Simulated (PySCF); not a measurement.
# B2N2H8: NMR shifts, electronic excitations and K edges in gas and solvents

Aim: compute the NMR shifts, electronic excitations and K edges of B2N2H8 (`[BH2-]1[NH2+][BH2-][NH2+]1`), and see what a dielectric continuum does where one was used.

The runs use PySCF 2.14.0, with density-fitted response routines of our own; the level of theory stands in each step. All values are computed, except where a source is named. Atoms are numbered from 0 throughout.

**1. Starting geometry**

12 atoms, charge 0, multiplicity 1; geometry from: GFN2-xTB.

Bonds of the start (Å): B0–N1 1.59, N1–B2 1.59, B2–N3 1.59, N3–B0 1.59, B0–H4 1.19, B0–H5 1.19, N1–H6 1.01, N1–H7 1.01, B2–H8 1.19, B2–H9 1.19, N3–H10 1.01, N3–H11 1.01.

**2. Relaxing the molecule at PBE0-D3(BJ)/def2-SVP**

Job settings and geometry (Å):

```
{"job": {"xc": "PBE0", "basis": "def2-SVP", "d3": "d3bj", "grid": 1, "kind": "geom"}, "charge": 0, "multiplicity": 1}
B      0.383030     0.810254    -0.652047
N      1.066403    -0.259617     0.302013
B     -0.382444    -0.810034     0.648180
N     -1.066185     0.259371    -0.307024
H      0.541997     1.920992    -0.262633
H      0.666180     0.636717    -1.792409
H      1.672764    -0.920658    -0.164117
H      1.572922     0.129757     1.085450
H     -0.542149    -1.921349     0.260200
H     -0.665989    -0.634999     1.788357
H     -1.571660    -0.130850    -1.090830
H     -1.673672     0.919731     0.158832
```

Log:

```text
step   0  E = -163.78730561  max force = 0.013696
step   1  E = -163.78926169  max force = 0.002653
step   2  E = -163.78929096  max force = 0.000904
step   3  E = -163.78929497  max force = 0.000112
optimisation converged
```

It took 19 s on 1 thread, shared host.

Along the way:

```csv
step,energy from step 0 (eV),largest force component (eV/Å)
0,0.0000,0.7043
1,-0.0532,0.1364
2,-0.0540,0.0465
3,-0.0541,0.0058
```

Distances of close pairs at the start and the end, largest changes first:

```csv
bond,before (Å),after (Å),change (Å)
B0–H4,1.188,1.218,+0.031
B0–H5,1.188,1.218,+0.031
B2–H9,1.188,1.218,+0.030
B2–H8,1.188,1.218,+0.030
B0–N1,1.588,1.597,+0.009
N1–B2,1.588,1.597,+0.009
B0–N3,1.588,1.597,+0.009
B2–N3,1.589,1.597,+0.009
```

The next job starts from the end point, and lists it.

```csv
at the end point,value
point group (found at 0.08 Å tolerance),D2h
"rotational constants (GHz, main isotopes)","10.923, 8.918, 5.678"
dipole moment (D),0.00
```

**3. Shielding tensors: PBE0/pcSseg-1 in cyclohexane**

Job settings and geometry (Å):

```
{"job": {"kind": "nmr", "xc": "PBE0", "basis": "pcSseg-1", "solvent": "cyclohexane", "pop": true}, "charge": 0, "multiplicity": 1}
B      0.388999     0.802077    -0.667862
N      1.089308    -0.271089     0.285513
B     -0.373279    -0.815689     0.624387
N     -1.073528     0.256901    -0.329673
H      0.553168     1.941059    -0.267989
H      0.679377     0.627949    -1.838132
H      1.697286    -0.934010    -0.186302
H      1.596442     0.119587     1.074136
H     -0.537871    -1.955028     0.225693
H     -0.663323    -0.640313     1.794548
H     -1.579978    -0.134254    -1.118503
H     -1.682131     0.919652     0.141568
```

Level: GIAO PBE0/pcSseg-1 NMR shielding, non-relativistic, IEF-PCM cyclohexane.

Log:

```text
coarse grid: 9256 points
cycle   1  E = -163.8325407595  dE =  2.327e-01  |g| = 3.476e-01  |ddm| = 2.756e+00
cycle   2  E = -163.8390401210  dE = -6.499e-03  |g| = 3.536e-01  |ddm| = 6.651e-01
cycle   3  E = -163.8693538391  dE = -3.031e-02  |g| = 5.331e-02  |ddm| = 3.308e-01
cycle   4  E = -163.8699215451  dE = -5.677e-04  |g| = 1.992e-02  |ddm| = 5.062e-02
cycle   5  E = -163.8700100182  dE = -8.847e-05  |g| = 2.001e-03  |ddm| = 1.318e-02
cycle   6  E = -163.8700109968  dE = -9.786e-07  |g| = 1.711e-04  |ddm| = 2.348e-03
final grid: 87376 points
cycle   7  E = -163.8825578206  dE = -4.044e-05  |g| = 7.820e-03  |ddm| = 2.471e-02
cycle   8  E = -163.8825493515  dE =  8.469e-06  |g| = 1.025e-02  |ddm| = 1.418e-02
cycle   9  E = -163.8825721519  dE = -2.280e-05  |g| = 5.649e-04  |ddm| = 7.497e-03
cycle  10  E = -163.8825722333  dE = -8.141e-08  |g| = 1.190e-04  |ddm| = 5.040e-04
cycle  11  E = -163.8825722367  dE = -3.341e-09  |g| = 1.235e-05  |ddm| = 1.086e-04
cycle  12  E = -163.8825722367  dE = -3.865e-11  |g| = 1.100e-06  |ddm| = 1.999e-05
converged SCF energy = -163.8825722367

GIAO shielding tensors (ppm)
atom      isotropic    diamagn.    paramagn.     s11        s22        s33       span
  0 B      113.239     188.448     -75.210     96.976    113.193    129.547     32.570
  1 N      243.439     317.841     -74.403    234.750    234.928    260.638     25.888
  2 B      113.239     188.469     -75.230     96.976    113.193    129.547     32.571
  3 N      243.438     317.841     -74.403    234.750    234.928    260.637     25.888
  4 H       27.886      29.612      -1.726     24.524     28.244     30.891      6.367
  5 H       27.887      29.610      -1.723     24.523     28.245     30.893      6.371
  6 H       29.493      30.322      -0.829     23.260     25.816     39.404     16.144
  7 H       29.493      30.367      -0.873     23.257     25.818     39.405     16.148
  8 H       27.887      29.632      -1.745     24.523     28.244     30.893      6.370
  9 H       27.887      29.640      -1.753     24.523     28.246     30.891      6.368
 10 H       29.493      30.332      -0.839     23.260     25.817     39.403     16.143
 11 H       29.493      30.374      -0.881     23.258     25.817     39.406     16.148
```

Wall time 9.2 s (1 thread, shared host).

Shifts follow as δ = σ(reference) − σ, with reference shieldings (ppm) from runs at the same level and on the same kind of geometry: 1H TMS 31.26, 15N NH3 266.9, 11B BF3·OEt2 101.0. The references are single molecules in the same continuum, so shifts against H2O, NH3, PH3, H3PO4 or CFCl3 are not on the usual liquid scales and can be off by tens of ppm. Atoms listed in one row are averaged.

```csv
atoms,environment,σ (ppm),δ (ppm)
"H4, H5, H8, H9","hydrogen on a boron bonded to 2 N, in a 4-membered ring",27.89,3.37
"H6, H7, H10, H11",hydrogen on a donor nitrogen of a Lewis adduct,29.49,1.76
"B0, B2","boron bonded to 2 N, 2 H, in a 4-membered ring",113.2,-12.2
"N1, N3",donor nitrogen of a Lewis adduct,243.4,23.4
```

Charges from the same density, by scheme (e):

```csv
atoms,Mulliken,IAO,Hirshfeld,ESP fit
"B0, B2",0.08,-0.09,0.03,0.10
"N1, N3",-0.46,-0.43,-0.13,-0.27
```

Mayer bond orders: B0–N1 0.73, N1–B2 0.73, B2–N3 0.73, N3–B0 0.73.

Ring of atoms B0, N1, B2, N3: NICS(0) -3.9, NICS(1) 0.2, NICS(1)zz 2.0 ppm (means of both faces).

**4. NMR shieldings: PBE0/pcSseg-1 in tetrahydrofuran**

The job, as its differences from that of step 3:

```diff
@@ -1,2 +1,2 @@
-{"job": {"kind": "nmr", "xc": "PBE0", "basis": "pcSseg-1", "solvent": "cyclohexane", "pop": true}, "charge": 0, "multiplicity": 1}
+{"job": {"kind": "nmr", "xc": "PBE0", "basis": "pcSseg-1", "solvent": "tetrahydrofuran", "pop": false}, "charge": 0, "multiplicity": 1}
 B      0.388999     0.802077    -0.667862
```

With the program's defaults for keys left out, this is: GIAO PBE0/pcSseg-1 NMR shielding, non-relativistic, IEF-PCM tetrahydrofuran.

Log:

```text
coarse grid: 9256 points
cycle   1  E = -163.8386908781  dE =  2.267e-01  |g| = 3.411e-01  |ddm| = 2.756e+00
cycle   2  E = -163.8447788052  dE = -6.088e-03  |g| = 3.480e-01  |ddm| = 6.704e-01
cycle   3  E = -163.8742814747  dE = -2.950e-02  |g| = 5.088e-02  |ddm| = 3.237e-01
cycle   4  E = -163.8747807106  dE = -4.992e-04  |g| = 1.983e-02  |ddm| = 4.572e-02
cycle   5  E = -163.8748694384  dE = -8.873e-05  |g| = 1.897e-03  |ddm| = 1.334e-02
cycle   6  E = -163.8748702964  dE = -8.580e-07  |g| = 1.816e-04  |ddm| = 2.073e-03
final grid: 87376 points
cycle   7  E = -163.8873963202  dE = -4.065e-05  |g| = 7.726e-03  |ddm| = 2.463e-02
cycle   8  E = -163.8873885037  dE =  7.817e-06  |g| = 1.005e-02  |ddm| = 1.394e-02
cycle   9  E = -163.8874103282  dE = -2.182e-05  |g| = 5.687e-04  |ddm| = 7.221e-03
cycle  10  E = -163.8874104108  dE = -8.265e-08  |g| = 1.181e-04  |ddm| = 5.044e-04
cycle  11  E = -163.8874104142  dE = -3.368e-09  |g| = 1.177e-05  |ddm| = 1.173e-04
cycle  12  E = -163.8874104142  dE = -3.513e-11  |g| = 1.237e-06  |ddm| = 2.145e-05
converged SCF energy = -163.8874104142

GIAO shielding tensors (ppm)
atom      isotropic    diamagn.    paramagn.     s11        s22        s33       span
  0 B      113.452     188.120     -74.668     97.027    113.451    129.879     32.851
  1 N      244.983     317.683     -72.701    236.573    237.240    261.135     24.563
  2 B      113.452     188.140     -74.688     97.027    113.451    129.879     32.851
  3 N      244.982     317.682     -72.700    236.573    237.239    261.135     24.562
  4 H       28.017      29.802      -1.784     24.682     28.362     31.007      6.325
  5 H       28.018      29.799      -1.780     24.681     28.364     31.010      6.329
  6 H       29.289      30.012      -0.723     23.052     25.445     39.371     16.320
  7 H       29.289      30.056      -0.767     23.048     25.446     39.372     16.324
  8 H       28.018      29.819      -1.802     24.682     28.361     31.010      6.328
  9 H       28.018      29.830      -1.812     24.682     28.364     31.008      6.326
 10 H       29.288      30.021      -0.732     23.050     25.445     39.370     16.319
 11 H       29.290      30.064      -0.774     23.050     25.446     39.374     16.324
```

Run time: 8.1 s. Hardware: 1 thread, shared host.

Key values: δ B0 -12.2, N1 23.1, H4 3.23, H6 1.95 ppm (means over like atoms).

**5. TDDFT and polarisability: wB97X-D/def2-SVPD**

The job, as its differences from that of step 4:

```diff
@@ -1,2 +1,2 @@
-{"job": {"kind": "nmr", "xc": "PBE0", "basis": "pcSseg-1", "solvent": "tetrahydrofuran", "pop": false}, "charge": 0, "multiplicity": 1}
+{"job": {"kind": "uv", "xc": "wB97X-D", "basis": "def2-SVPD", "dynamic": true, "nstates": 6, "ntriplets": 0}, "charge": 0, "multiplicity": 1}
 B      0.388999     0.802077    -0.667862
```

Method: TDDFT wB97X-D/def2-SVPD, vertical, gas phase, core orbitals frozen in the response.

Log:

```text
coarse grid: 9256 points
cycle   1  E = -163.9050534306  dE =  3.624e-01  |g| = 3.037e-01  |ddm| = 4.141e+00
cycle   2  E = -163.9280097690  dE = -2.296e-02  |g| = 1.889e-01  |ddm| = 1.154e+00
cycle   3  E = -163.9352755993  dE = -7.266e-03  |g| = 5.065e-02  |ddm| = 2.733e-01
cycle   4  E = -163.9359074767  dE = -6.319e-04  |g| = 1.168e-02  |ddm| = 8.904e-02
cycle   5  E = -163.9359427083  dE = -3.523e-05  |g| = 2.641e-03  |ddm| = 2.835e-02
cycle   6  E = -163.9359453722  dE = -2.664e-06  |g| = 3.008e-04  |ddm| = 9.077e-03
final grid: 87376 points
cycle   7  E = -163.9496009758  dE = -6.946e-05  |g| = 8.229e-03  |ddm| = 2.700e-01
cycle   8  E = -163.9496029829  dE = -2.007e-06  |g| = 7.839e-03  |ddm| = 4.775e-02
cycle   9  E = -163.9496153617  dE = -1.238e-05  |g| = 3.995e-04  |ddm| = 8.914e-03
cycle  10  E = -163.9496154199  dE = -5.818e-08  |g| = 1.889e-04  |ddm| = 5.788e-03
cycle  11  E = -163.9496154315  dE = -1.167e-08  |g| = 2.494e-05  |ddm| = 1.349e-03
cycle  12  E = -163.9496154320  dE = -4.671e-10  |g| = 5.174e-06  |ddm| = 2.569e-04
converged SCF energy = -163.9496154320

Static polarisability (au): isotropic 48.562, principal 46.619 47.203 51.864

Singlet excitations
state   eV       nm        f      main configurations
  1   7.6308    162.5   0.00031   H->L 0.94
  2   7.6575    161.9   0.07930   H-1->L 0.91
  3   7.9562    155.8   0.00000   H->L+1 0.95
  4   7.9823    155.3   0.00000   H-2->L 0.80, H-1->L+2 0.11
  5   8.1460    152.2   0.00000   H-1->L+1 0.93
  6   8.5365    145.2   0.00000   H-2->L+1 0.88
```

Run time: 15 s. Hardware: 1 thread, shared host.

Frontier orbitals and where they lie:

```csv
orbital,eV,atoms
HOMO−3,-12.86,"N1 31 %, N3 31 %, B0 13 %"
HOMO−2,-10.49,"B0 23 %, B2 23 %, H9 11 %"
HOMO−1,-10.09,"B2 18 %, B0 18 %, H9 11 %"
HOMO,-9.97,"N1 19 %, N3 19 %, B0 16 %"
LUMO,1.76,"B2 30 %, B0 30 %, H10 6 %"
LUMO+1,2.42,"H11 11 %, H6 11 %, H7 11 %"
LUMO+2,2.61,"B0 33 %, B2 33 %, H8 5 %"
```

With each of the 6 states as a Gaussian band of 0.4 eV half-width at 1/e, the curve within the window shown has maxima at 162 nm (ε 3,200) L/(mol cm). Beyond the last state computed it falls off for lack of states. The curve at chosen wavelengths:

```json
{"nm": "140", "ε (L/mol/cm)": "1"}
{"nm": "141", "ε (L/mol/cm)": "1"}
{"nm": "143", "ε (L/mol/cm)": "7"}
{"nm": "144", "ε (L/mol/cm)": "14"}
{"nm": "146", "ε (L/mol/cm)": "50"}
{"nm": "147", "ε (L/mol/cm)": "88"}
{"nm": "149", "ε (L/mol/cm)": "237"}
{"nm": "150", "ε (L/mol/cm)": "363"}
{"nm": "152", "ε (L/mol/cm)": "751"}
{"nm": "153", "ε (L/mol/cm)": "1016"}
{"nm": "154", "ε (L/mol/cm)": "1324"}
{"nm": "156", "ε (L/mol/cm)": "2012"}
{"nm": "157", "ε (L/mol/cm)": "2355"}
{"nm": "159", "ε (L/mol/cm)": "2922"}
{"nm": "160", "ε (L/mol/cm)": "3107"}
{"nm": "162", "ε (L/mol/cm)": "3216"}
{"nm": "163", "ε (L/mol/cm)": "3138"}
{"nm": "164", "ε (L/mol/cm)": "2982"}
{"nm": "166", "ε (L/mol/cm)": "2496"}
{"nm": "167", "ε (L/mol/cm)": "2202"}
{"nm": "169", "ε (L/mol/cm)": "1602"}
{"nm": "170", "ε (L/mol/cm)": "1323"}
{"nm": "172", "ε (L/mol/cm)": "849"}
{"nm": "173", "ε (L/mol/cm)": "661"}
{"nm": "175", "ε (L/mol/cm)": "379"}
{"nm": "176", "ε (L/mol/cm)": "280"}
```

Further results of this job:

```csv
property,computed
dipole moment (D),0.00
polarisability (Å³),7.20
HOMO–LUMO gap (eV),11.74
−ε(HOMO) (eV),9.97
C6 with itself (au),1006
```

(Continued in part 2 of 2.)
